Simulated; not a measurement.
# LiPd3: one candidate structure

Where does LiPd3 go from the start given, random cell with space group Im-3m (No. 229)?

Computed with an electronic-structure code (DFT PBE, scalar-relativistic, plane waves, PAW, unless a step's input says otherwise).

### Step 1. The system as given

Symmetry: Im-3m, No. 229, cubic system. The conventional cell has a = 4.999 Å, b = 4.999 Å, c = 4.999 Å, α = 90.00°, β = 90.00°, γ = 90.00°. Around Li (site symmetry m-3m) lie 6 Pd at 2.50 Å. Around Pd (site symmetry 4/mmm) lie 2 Li at 2.50 Å and 4 Pd at 2.50 Å.

As a file:

```
CELL_PARAMETERS angstrom
-2.49937 2.49937 2.49937
2.49937 -2.49937 2.49937
2.49937 2.49937 -2.49937
ATOMIC_POSITIONS crystal
Li 0.00000 0.00000 0.00000
Pd 0.00000 0.50000 0.50000
Pd 0.50000 0.00000 0.50000
Pd 0.50000 0.50000 0.00000
```

### Step 2. A loose first relaxation

input.yaml reads:

```yaml
crystal:
  lattice:
    - [-2.4993684453, 2.4993684453, 2.4993684453]
    - [2.4993684453, -2.4993684453, 2.4993684453]
    - [2.4993684453, 2.4993684453, -2.4993684453]
  atoms:
    - { symbol: Li, position: [0.0, 0.0, 0.0] }
    - { symbol: Pd, position: [0.0, 0.5, 0.5] }
    - { symbol: Pd, position: [0.5, 0.0, 0.5] }
    - { symbol: Pd, position: [0.5, 0.5, 0.0] }
basis:
  ecutwfc: 420
kpoints:
  mp_grid: { grid: [6, 6, 6] }
hamiltonian:
  xc: pbe
scf:
  occupations: { method: gaussian, width: 0.1 }
  lower_state_search: "off"
output:
  forces: true
  stress: true
  eigenvalues: true
relax:
  adjacent_minimum: "off"
  f_tol: 0.04
  max_steps: 70
  cell: { stress_tol: 0.4 }
```

Started as:

```sh
$ dft run input.yaml --threads 1 --pin off --max-ram 2560MiB --backend cpu --events-out ev --progress --plain --runs-dir out
```

Standard output:

```text
Warning: RAYON_NUM_THREADS=1 ignored (pool sized by the plan → 1); use --threads N
Engine: dft, aarch64-unknown-linux-gnu
Pseudopotentials: kind: paw
Pseudopotential: Li, paw, valence charge 3, recommended cutoff 420 eV (normal), Li.paw
Pseudopotential: Pd, paw, valence charge 18, recommended cutoff 420 eV (normal), Pd.paw
Functional definition: PBE
  parameter kappa = 0.804
  parameter beta = 0.06672455060314922
  exchange = pbe_x(kappa = kappa, mu = beta*pi^2/3)
  correlation = pbe_c(beta = beta)
Crystal: 4 atoms, lattice volume = 62.453 Å³
Basis set: ecut = 420 eV, 1205 PW (Γ), exchange–correlation on 60×60×60 points (8 copies of the dense FFT grid, shifted against one another)
Bands: 35, of which v1, the nominal top of the filled ones, is band 29 counted from 1 (28 counted from 0)
Symmetry: 48 space group operations
Space group: Im-3m (ITA 229), of the structure as read, at distance tolerance 4.0e-5 Å
k-points: 16 of 216
Non-local potential: Li, projectors of the file, l = 0: 3, l = 1: 2, l = 2: 1
Non-local potential: Pd, projectors of the file, l = 0: 2, l = 1: 2, l = 2: 2, l = 3: 1
PAW form: soft (Blöchl's): semilocal exchange-correlation on the pseudo side does not see the compensation charge
PAW one-centre angular grid: Li, 110 points (default); XC on 64 Gauss nodes
PAW one-centre angular grid: Pd, 590 points (default); XC on 64 Gauss nodes
Initial density: superposition of atomic densities (neutral atoms: chi_scale 0, normalization atom), corrected by the library's trained network
Initial wavefunctions: pseudopotential atomic-orbital guess
Functional: x = pbe(κ = 0.804, μ = 0.2195149727645171), c = pbe(β = 0.06672455060314922)
SCF iter   1: F=—  HF=-21121.948521 eV  |F-HF|=—  |Δ(HF+E_count)|=         —  Δρ=8.90e-3  dr2=1.48e-2  ethr=1.77e-3  ⟨swp⟩=5.8  Hψ=2165  notcnv=0  defer=1
preconditioner: auto → Kerker (q_TF=auto, 2.687 Å⁻¹)  [metal: Δε(μ)=0.030 eV  Ē_g=7.500 eV  σ=0.100 eV  W_gap=0.16  n_scr=18 (ndim 8)  ℏωp=26.2 eV  f_vac=0.000  D(μ)=5.62/eV (n_scr^D=78)]
SCF iter   2: F=—  HF=-21121.945971 eV  |F-HF|=—  |Δ(HF+E_count)|=   2.55e-3  Δρ=4.64e-3  dr2=4.99e-3  ethr=2.60e-5  ⟨swp⟩=1.2  Hψ=692  notcnv=0  defer=1
SCF iter   3: F=—  HF=-21121.944825 eV  |F-HF|=—  |Δ(HF+E_count)|=   1.15e-3  Δρ=5.75e-4  dr2=1.64e-4  ethr=8.75e-6  ⟨swp⟩=2.0  Hψ=923  notcnv=0  defer=1
SCF iter   4: F=—  HF=-21121.944852 eV  |F-HF|=—  |Δ(HF+E_count)|=   2.68e-5  Δρ=1.81e-4  dr2=2.50e-5  ethr=2.88e-7  ⟨swp⟩=1.9  Hψ=780  notcnv=0  defer=1
SCF iter   5: F=—  HF=-21121.944850 eV  |F-HF|=—  |Δ(HF+E_count)|=   2.47e-6  Δρ=4.77e-5  dr2=1.37e-6  ethr=4.38e-8  ⟨swp⟩=2.5  Hψ=787  notcnv=0  defer=1
SCF iter   6: F=-21121.944850 eV  HF=-21121.944850 eV  |F-HF|=2.57e-8  |Δ(HF+E_count)|=   3.78e-7  Δρ=1.16e-5  dr2=8.07e-8  ethr=1.75e-10  ⟨swp⟩=5.9  Hψ=2279  notcnv=0
SCF 1 converged in 6 iterations: F = -21121.944850 eV  dr2 = 8.07e-8
relax step   1: F+E_penalty+E_count = -21121.94484990 eV  Δ(F+E_penalty+E_count) = +0.000e0 eV  max|allowed force component| = 1.086e-28 eV/Å  Δτ_max = 0.0000 Å  P = +10.988 GPa  Ω = 62.453 Å³  (6 SCF iters, dr2 threshold 1.00e-7 eV, accepted)
Crystal: 4 atoms, lattice volume = 69.598 Å³
Basis set: ecut = 420 eV, 1409 PW (Γ), exchange–correlation on 60×60×60 points (8 copies of the dense FFT grid, shifted against one another)
Initial density: handed on by an earlier stage of this run
Initial wavefunctions: those handed on with the density
iter 1 solved again at ethr=3.32e-4 eV; its pass at ethr=3.10e-3 eV (dr2=1.89e-1 eV) is discarded
SCF iter   1: F=—  HF=-21122.198598 eV  |F-HF|=—  |Δ(HF+E_count)|=         —  Δρ=1.25e-2  dr2=1.94e-1  ethr=3.32e-4  ⟨swp⟩=1.1  Hψ=2516  notcnv=0
preconditioner: auto → Kerker (q_TF=auto, 2.639 Å⁻¹)  [metal: Δε(μ)=0.009 eV  Ē_g=7.028 eV  σ=0.100 eV  W_gap=0.05  n_scr=18 (ndim 8)  ℏωp=24.8 eV  f_vac=0.000  D(μ)=5.84/eV (n_scr^D=78)]
SCF iter   2: F=—  HF=-21122.168643 eV  |F-HF|=—  |Δ(HF+E_count)|=   3.00e-2  Δρ=7.34e-3  dr2=7.49e-2  ethr=3.32e-4  ⟨swp⟩=1.0  Hψ=560  notcnv=0
SCF iter   3: F=—  HF=-21122.149684 eV  |F-HF|=—  |Δ(HF+E_count)|=   1.90e-2  Δρ=1.84e-3  dr2=5.68e-3  ethr=1.31e-4  ⟨swp⟩=2.0  Hψ=679  notcnv=0
SCF iter   4: F=—  HF=-21122.148501 eV  |F-HF|=—  |Δ(HF+E_count)|=   1.18e-3  Δρ=6.92e-4  dr2=4.35e-4  ethr=9.96e-6  ⟨swp⟩=2.0  Hψ=700  notcnv=0
SCF iter   5: F=—  HF=-21122.148473 eV  |F-HF|=—  |Δ(HF+E_count)|=   2.83e-5  Δρ=1.65e-4  dr2=2.29e-5  ethr=7.63e-7  ⟨swp⟩=2.0  Hψ=746  notcnv=0
SCF iter   6: F=—  HF=-21122.148472 eV  |F-HF|=—  |Δ(HF+E_count)|=   2.87e-7  Δρ=5.59e-5  dr2=2.70e-6  ethr=4.03e-8  ⟨swp⟩=2.1  Hψ=758  notcnv=0
SCF iter   7: F=-21122.148473 eV  HF=-21122.148473 eV  |F-HF|=9.53e-8  |Δ(HF+E_count)|=   3.79e-7  Δρ=1.44e-5  dr2=1.21e-7  ethr=7.02e-10  ⟨swp⟩=5.9  Hψ=2218  notcnv=0
SCF 2 converged in 7 iterations: F = -21122.148473 eV  dr2 = 1.21e-7
relax step   2: F+E_penalty+E_count = -21122.14847276 eV  Δ(F+E_penalty+E_count) = -2.036e-1 eV  max|allowed force component| = 2.294e-29 eV/Å  Δτ_max = 0.0000 Å  P = -0.545 GPa  Ω = 69.598 Å³  energy of the carried Pulay correction = -2.518e-3 eV  (7 SCF iters, dr2 threshold 4.00e-7 eV, accepted)
Crystal: 4 atoms, lattice volume = 69.224 Å³
iter 1 solved again at ethr=6.32e-7 eV; its pass at ethr=3.10e-3 eV (dr2=3.60e-4 eV) is discarded
SCF iter   1: F=—  HF=-21122.149490 eV  |F-HF|=—  |Δ(HF+E_count)|=         —  Δρ=6.53e-4  dr2=5.07e-4  ethr=6.32e-7  ⟨swp⟩=2.2  Hψ=2335  notcnv=0
preconditioner: auto → Kerker (q_TF=auto, 2.641 Å⁻¹)  [metal: Δε(μ)=0.037 eV  Ē_g=6.864 eV  σ=0.100 eV  W_gap=0.21  n_scr=18 (ndim 8)  ℏωp=24.8 eV  f_vac=0.000  D(μ)=6.20/eV (n_scr^D=78)]
SCF iter   2: F=—  HF=-21122.149412 eV  |F-HF|=—  |Δ(HF+E_count)|=   7.77e-5  Δρ=3.61e-4  dr2=1.75e-4  ethr=6.32e-7  ⟨swp⟩=1.0  Hψ=560  notcnv=0
SCF iter   3: F=—  HF=-21122.149360 eV  |F-HF|=—  |Δ(HF+E_count)|=   5.17e-5  Δρ=1.07e-4  dr2=1.99e-5  ethr=3.07e-7  ⟨swp⟩=1.2  Hψ=563  notcnv=0
SCF iter   4: F=—  HF=-21122.149356 eV  |F-HF|=—  |Δ(HF+E_count)|=   4.51e-6  Δρ=4.08e-5  dr2=1.40e-6  ethr=3.49e-8  ⟨swp⟩=1.9  Hψ=654  notcnv=0
iter 5 did not close the SCF: its close was put off for the readings that it lacked (scf_convergence_deferred on its scf_iter line)
SCF iter   5: F=-21122.149356 eV  HF=-21122.149356 eV  |F-HF|=7.53e-10  |Δ(HF+E_count)|=   1.23e-7  Δρ=9.13e-6  dr2=6.73e-8  ethr=2.45e-9  ⟨swp⟩=2.1  Hψ=758  notcnv=0
SCF iter   6: F=-21122.149356 eV  HF=-21122.149356 eV  |F-HF|=2.11e-10  |Δ(HF+E_count)|=   1.55e-9  Δρ=2.99e-6  dr2=7.50e-9  ethr=1.18e-10  ⟨swp⟩=1.9  Hψ=1613  notcnv=0
SCF 3 converged in 6 iterations: F = -21122.149356 eV  dr2 = 7.50e-9
relax step   3: F+E_penalty+E_count = -21122.14935586 eV  Δ(F+E_penalty+E_count) = -8.831e-4 eV  max|allowed force component| = 1.091e-28 eV/Å  Δτ_max = 0.0000 Å  P = -0.102 GPa  Ω = 69.224 Å³  energy of the carried Pulay correction = -2.393e-3 eV  (6 SCF iters, dr2 threshold 4.00e-7 eV, accepted)
Initial wavefunctions: pseudopotential atomic-orbital guess (no wavefunctions were taken with the density)
iter 1 solved again at ethr=4.07e-8 eV; its pass at ethr=3.10e-3 eV (dr2=2.32e-5 eV) is discarded
SCF iter   1: F=—  HF=-21122.150103 eV  |F-HF|=—  |Δ(HF+E_count)|=         —  Δρ=4.38e-4  dr2=4.62e-6  ethr=4.07e-8  ⟨swp⟩=2.8  Hψ=3375  notcnv=0
preconditioner: auto → Kerker (q_TF=auto, 2.641 Å⁻¹)  [metal: Δε(μ)=0.036 eV  Ē_g=6.870 eV  σ=0.100 eV  W_gap=0.20  n_scr=18 (ndim 8)  ℏωp=24.8 eV  f_vac=0.000  D(μ)=6.19/eV (n_scr^D=78)]
SCF iter   2: F=—  HF=-21122.150726 eV  |F-HF|=—  |Δ(HF+E_count)|=   6.24e-4  Δρ=2.23e-4  dr2=1.16e-6  ethr=8.11e-9  ⟨swp⟩=2.2  Hψ=800  notcnv=0
SCF iter   3: F=—  HF=-21122.150941 eV  |F-HF|=—  |Δ(HF+E_count)|=   2.15e-4  Δρ=1.08e-5  dr2=8.14e-9  ethr=2.03e-9  ⟨swp⟩=2.8  Hψ=1010  notcnv=0
iter 4 did not close the SCF: its close was put off for the readings that it lacked (scf_convergence_deferred on its scf_iter line)
SCF iter   4: F=-21122.150941 eV  HF=-21122.150941 eV  |F-HF|=5.42e-10  |Δ(HF+E_count)|=   3.66e-7  Δρ=1.08e-6  dr2=4.59e-10  ethr=1.43e-11  ⟨swp⟩=2.1  Hψ=821  notcnv=0
iter 5 did not close the SCF: its close was put off for the readings that it lacked (scf_convergence_deferred on its scf_iter line)
SCF iter   5: F=-21122.150941 eV  HF=-21122.150941 eV  |F-HF|=2.18e-11  |Δ(HF+E_count)|=  6.15e-10  Δρ=3.64e-7  dr2=1.23e-10  ethr=1.00e-12  ⟨swp⟩=2.6  Hψ=1000  notcnv=0
SCF iter   6: F=-21122.150941 eV  HF=-21122.150941 eV  |F-HF|=2.18e-11  |Δ(HF+E_count)|=  2.18e-11  Δρ=1.47e-7  dr2=3.60e-11  ethr=1.00e-12  ⟨swp⟩=2.0  Hψ=1327  notcnv=0
SCF 4 converged in 6 iterations: F = -21122.150941 eV  dr2 = 3.60e-11
relax step   4: F+E_penalty+E_count = -21122.15094113 eV  Δ(F+E_penalty+E_count) = -1.585e-3 eV  max|allowed force component| = 1.266e-28 eV/Å  Δτ_max = 0.0000 Å  P = -0.120 GPa  Ω = 69.224 Å³  stress off target by 1.20e-1 GPa  SCF on the basis re-selected at this cell (its energy is not comparable with the rows above)  (6 SCF iters)
basis re-selected at this cell: Δ(F+E_penalty+E_count) = -1.585e-3 eV, ΔP = -0.018 GPa vs the last step (what re-selecting the basis moved, of the pressure what is left beyond the Pulay correction that the steps carried, after the strain that the cell walked since its last selection, with what the two solves' SCF thresholds leave and, on support functions, any second-order correction that the steps lacked; it is no measure of the basis error at this ecutwfc). This SCF's stress stands 1.20e-1 GPa from its target on what of the cell is left free (relax.cell.stress_tol is 4.00e-1 GPa) and its largest allowed force component is 1.27e-28 eV/Å (relax.f_tol is 4.00e-2 eV/Å): within both
SCF converged after 6 iterations
Free energy (F): -21122.150941 eV
Harris-Foulkes:  -21122.150941 eV  (|F-HF|=2.18e-11)
Internal energy: -21122.120001 eV  (E = F + TS)
E sigma→0 (E₀):  -21122.135471 eV
Entropy (-TS):   -0.030941 eV (-7.735 meV/atom)
Fermi energy:    11.886319 eV
--- Per-component energies (eV) ---
  E_band       = -855.346275
  E_kinetic    = 1567.568383
  E_local      = -7430.219365  (includes V_loc(G=0)·N_el)
  E_nonlocal   = 621.309213
  E_hartree    = 3019.297541
  E_xc         = -514.638491
  E_vxc        = -645.537616  (∫ρ·V_xc dr)
  E_paw        = -11275.246786  (= ΣΔE_a)
  E_vpaw       = -1007.062230  (= ΣTr[D̂ρ^β])
  E_aug_tail   = 0.000628  (compensation charges beyond the density's cutoff)
  E_ewald      = -7110.191123
  E_smearing   = -0.030941  (= −TS)
  E_closure    = -0.000000  (closes the sum)
  Σ components = -21122.150941   (vs F -21122.150941, Δ=0.00e0)
--- Forces (eV/Å), atoms counted from 1 ---
  atom   1  Li    -0.00000000     0.00000000     0.00000000
  atom   2  Pd    -0.00000000    -0.00000000     0.00000000
  atom   3  Pd     0.00000000     0.00000000     0.00000000
  atom   4  Pd     0.00000000    -0.00000000     0.00000000
  max |Σ_I F_I| component: 3.72e-28 eV/Å
--- Stress (GPa, compression-positive) ---
       -0.119568       0.000000      -0.000000
       -0.000000      -0.119568       0.000000
        0.000000       0.000000      -0.119568
  P = ⅓ Tr σ = -0.1196 GPa (-1.196 kbar)
--- Band table (eV; the first three rows and the last of 16) ---
  k-point 0: bands = ["-71.5311", "-71.4681", "-71.4681", "-37.5251", "-37.5251", "-37.5251", "-37.1306", "-37.1306", "-37.1306", "-37.0764", "-37.0764", "-37.0764", "-33.1199", "6.7891", "8.0468", "8.0468", "8.1853", "8.1853", "8.1853", "9.3860", "11.1207", "11.1207", "11.1207", "11.4223", "11.4223", "11.9018", "11.9018", "11.9018", "13.4754", "17.0382", "17.0382", "17.0382", "17.9870", "17.9870", "17.9870"]
  k-point 1: bands = ["-71.5273", "-71.4718", "-71.4682", "-37.5252", "-37.4985", "-37.4977", "-37.1526", "-37.1515", "-37.1276", "-37.0842", "-37.0822", "-37.0794", "-33.1193", "7.1118", "8.1316", "8.2649", "8.2759", "8.3721", "8.3745", "9.4742", "10.8891", "10.9915", "10.9929", "11.2208", "11.2519", "11.6729", "11.7971", "11.8068", "12.8713", "15.9105", "17.0922", "17.4558", "17.5180", "17.7039", "18.4913"]
  k-point 2: bands = ["-71.5177", "-71.4814", "-71.4683", "-37.5256", "-37.4255", "-37.4230", "-37.2234", "-37.2207", "-37.1200", "-37.0928", "-37.0869", "-37.0864", "-33.1182", "7.7920", "8.4793", "8.4922", "8.8906", "8.8934", "8.9236", "9.7307", "10.3637", "10.5014", "10.6758", "10.7955", "10.8330", "11.1636", "11.6248", "11.7056", "11.9009", "13.2714", "17.1803", "17.2506", "17.6592", "17.9809", "20.0424"]
  k-point 15: bands = ["-71.5096", "-71.5096", "-71.4480", "-37.5288", "-37.5288", "-37.5288", "-37.1141", "-37.1141", "-37.1141", "-37.0900", "-37.0900", "-37.0900", "-33.1198", "8.0755", "8.2371", "8.2371", "8.9164", "8.9164", "8.9164", "9.3986", "10.8166", "10.8166", "10.8166", "11.6292", "11.6292", "11.9219", "11.9219", "11.9219", "12.5173", "12.5173", "12.5173", "16.1131", "16.1131", "18.5471", "22.5058"]
--- Relaxed structure (3 steps of the walk, 3 accepted, 1 SCFs on fresh bases) ---
  F+E_penalty+E_count = -21122.15094113 eV   max|allowed force component| = 1.266e-28 eV/Å   (the final SCF, on the basis selected at the relaxed cell)
  cell:  # Å, volume = 69.2235 Å³
    - [-2.5866117546242573, 2.5866117546242573, 2.5866117546242573]
    - [2.5866117546242573, -2.5866117546242573, 2.5866117546242573]
    - [2.5866117546242573, 2.5866117546242573, -2.5866117546242573]
  atoms:
    - { symbol: Li, position: [-1.3773878685497308e-33, 3.265276135932131e-33, 1.695246607445399e-33] }
    - { symbol: Pd, position: [-7.789524976734147e-35, 0.49999999999999994, 0.49999999999999994] }
    - { symbol: Pd, position: [0.49999999999999994, -2.747178700872116e-34, 0.49999999999999994] }
    - { symbol: Pd, position: [0.49999999999999994, 0.49999999999999994, 4.7745846527434567e-35] }
```

It took 6.3 s on 1 thread of Arm Neoverse V2, shared host; peak memory 0.33 GiB.

The steps of the relaxation:

```csv
step,E - E(step 1) (eV/cell),largest force component (eV/Å),pressure (GPa),volume (Å³)
1,0.0000,0.0000,10.99,62.45
2,-0.2036,0.0000,-0.55,69.60
3,-0.2045,0.0000,-0.10,69.22
4,-0.2061,0.0000,-0.12,69.22
```

Step 1 is the start. Step 4 repeats the geometry before it on a plane-wave basis chosen anew for that cell, so its energy need not be comparable with the rows above.

Lengths and angles in the start's conventional setting:

|  | before | after | change |
| --- | --- | --- | --- |
| a (Å) | 4.999 | 5.173 | +3.5 % |
| b (Å) | 4.999 | 5.173 | +3.5 % |
| c (Å) | 4.999 | 5.173 | +3.5 % |
| volume (Å³/atom) | 15.61 | 17.31 | +10.8 % |
| shortest distance (Å) | 2.499 | 2.587 | +3.5 % |
| space group (0.01 Å) | Im-3m | Im-3m | same |

The run keeps the 48 symmetry operations of the start, so it could not have lowered the symmetry.

[end of part 1 of 2]
